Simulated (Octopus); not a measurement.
# CH3NSn (SMILES N#[C][SnH3]), step by step

We compute energy and forces (PZ81 LDA), then the polarisability (PZ81 LDA) of CH3NSn. 

The results are computed with Octopus 16.4.

6 further runs of the same task are left out: 6 set aside as unsound or not needed.

### Step 1. Starting point

The species is CH3NSn (6 atoms), meant as a singlet with charge 0. SMILES: `N#[C][SnH3]`. The shape is that of a PBE0-D4/def2-TZVP optimisation.

Bond lengths: N1–C2 1.152 Å, C2–Sn3 2.112 Å, Sn3–H4 1.695 Å, Sn3–H5 1.695 Å, Sn3–H6 1.695 Å. Angles: N1–C2–Sn3 179.8°, C2–Sn3–H4 106.1°, C2–Sn3–H5 106.0°, C2–Sn3–H6 106.1°, H4–Sn3–H5 112.7°, H4–Sn3–H6 112.6°, H5–Sn3–H6 112.6°.

### Step 2. Energy and forces at PZ81 LDA (scalar, in the pseudopotentials, sg15 potentials, box margin 4 angstrom, extra states 0, grid spacing 0.189975 angstrom, mix field default) (run 1)

Run with:

```sh
$ OMP_NUM_THREADS=1 octopus > gs.log
```

What it wrote:

```text
Version                : 16.4
************************** Calculation Mode **************************
Input: [CalculationMode = gs]
Input: [SpinComponents = unpolarized]
******************************* Space ********************************
Octopus will run in 3 dimension(s).
Octopus will treat the system as periodic in 0 dimension(s).
Input: [AllElectronType = no]
Input: [PseudopotentialSet = sg15]
Reading Coordinates from Coordinates block
****************************** Species *******************************
  Species 'N'
    type             : pseudopotential
    file format      : UPF2
    valence charge   : 5.0
    atomic number    :   7
    form on file     : kleinman-bylander
    lmax             : 1
    llocal           : -1
    projectors per l : 2
    total projectors : 4
    application form : kleinman-bylander
    orbitals         :  0
    bound orbitals   :  0
  Species 'C'
    type             : pseudopotential
    file format      : UPF2
    valence charge   : 4.0
    atomic number    :   6
    form on file     : kleinman-bylander
    lmax             : 1
    llocal           : -1
    projectors per l : 2
    total projectors : 4
    application form : kleinman-bylander
    orbitals         :  0
    bound orbitals   :  0
  Species 'Sn'
    type             : pseudopotential
    file format      : UPF2
[... 23 lines left out ...]
Refinement of some symmetry elements was terminated before convergence was reached.
[... 24 lines left out ...]
** Warning:
[... 58 lines left out ...]
** Warning:
[... 13 lines left out ...]
** Warning:
[... 11 lines left out ...]
Converged eigenvectors: 0
#  State  Eigenvalue [eV]  Occupation    Error
[... 9 lines left out ...]
Converged eigenvectors: 0
#  State  Eigenvalue [eV]  Occupation    Error
[... 76 lines left out ...]
Converged eigenvectors: 0
#  State  Eigenvalue [eV]  Occupation    Error
[... 9 lines left out ...]
Converged eigenvectors: 0
#  State  Eigenvalue [eV]  Occupation    Error
[... 6 lines left out ...]
Info: SCF converged in   26 iterations
** Warning:
**   Some of the states are not fully converged!
[... 1 line left out ...]
Octopus emitted 4 warnings.
```

Run time: 23 s. Hardware: 1 thread of Intel Xeon Platinum 8488C (Sapphire Rapids), shared host; peak memory 0.11 GiB.

### Step 3. The response to a field at PZ81 LDA (scalar, in the pseudopotentials, sg15 potentials, box margin 4 angstrom, extra states 0, frequencies ev (0) eV, grid spacing 0.189975 angstrom) (run 2)

Run with:

```sh
$ OMP_NUM_THREADS=1 octopus > em_resp.log
```

What it wrote:

```text
Version                : 16.4
************************** Calculation Mode **************************
Input: [CalculationMode = em_resp]
Input: [SpinComponents = unpolarized]
******************************* Space ********************************
Octopus will run in 3 dimension(s).
Octopus will treat the system as periodic in 0 dimension(s).
Input: [AllElectronType = no]
Input: [PseudopotentialSet = sg15]
Reading Coordinates from Coordinates block
****************************** Species *******************************
  Species 'N'
    type             : pseudopotential
    file format      : UPF2
    valence charge   : 5.0
    atomic number    :   7
    form on file     : kleinman-bylander
    lmax             : 1
    llocal           : -1
    projectors per l : 2
    total projectors : 4
    application form : kleinman-bylander
    orbitals         :  0
    bound orbitals   :  0
  Species 'C'
    type             : pseudopotential
    file format      : UPF2
    valence charge   : 4.0
    atomic number    :   6
    form on file     : kleinman-bylander
    lmax             : 1
    llocal           : -1
    projectors per l : 2
    total projectors : 4
    application form : kleinman-bylander
    orbitals         :  0
    bound orbitals   :  0
  Species 'Sn'
    type             : pseudopotential
    file format      : UPF2
[... 23 lines left out ...]
Refinement of some symmetry elements was terminated before convergence was reached.
[... 24 lines left out ...]
** Warning:
[... 60 lines left out ...]
** Warning:
[... 11 lines left out ...]
** Warning:
[... 9 lines left out ...]
** Warning:
[... 1 line left out ...]
** Warning:
[... 1 line left out ...]
** Warning:
[... 129 lines left out ...]
Info: SCF for response converged in   14 iterations.
[... 138 lines left out ...]
Info: SCF for response converged in   15 iterations.
[... 138 lines left out ...]
Info: SCF for response converged in   15 iterations.
[... 2 lines left out ...]
Octopus emitted 4 warnings.
[... 3 lines left out ...]
  or contact the octopus developers for details.
```

It took 34 s on 1 thread of Intel Xeon Platinum 8488C (Sapphire Rapids), shared host; peak memory 0.16 GiB.

### Step 4. Outcome

| quantity | value |
| --- | --- |
| run 1, PZ81 LDA: total energy | -77.42819 Eh |
| run 1, PZ81 LDA: dipole moment | 4.29 D |
| run 1, PZ81 LDA: HOMO energy | -8.36 eV |
| run 1, PZ81 LDA: largest force on an atom | 1.782 eV/Å |
| run 2, PZ81 LDA: mean static polarisability | 57.8 bohr³ |

What this shows: The largest force (run 1, PZ81 LDA) is 1.78 eV/Å: the shape isn't a stationary point for this species at this level.
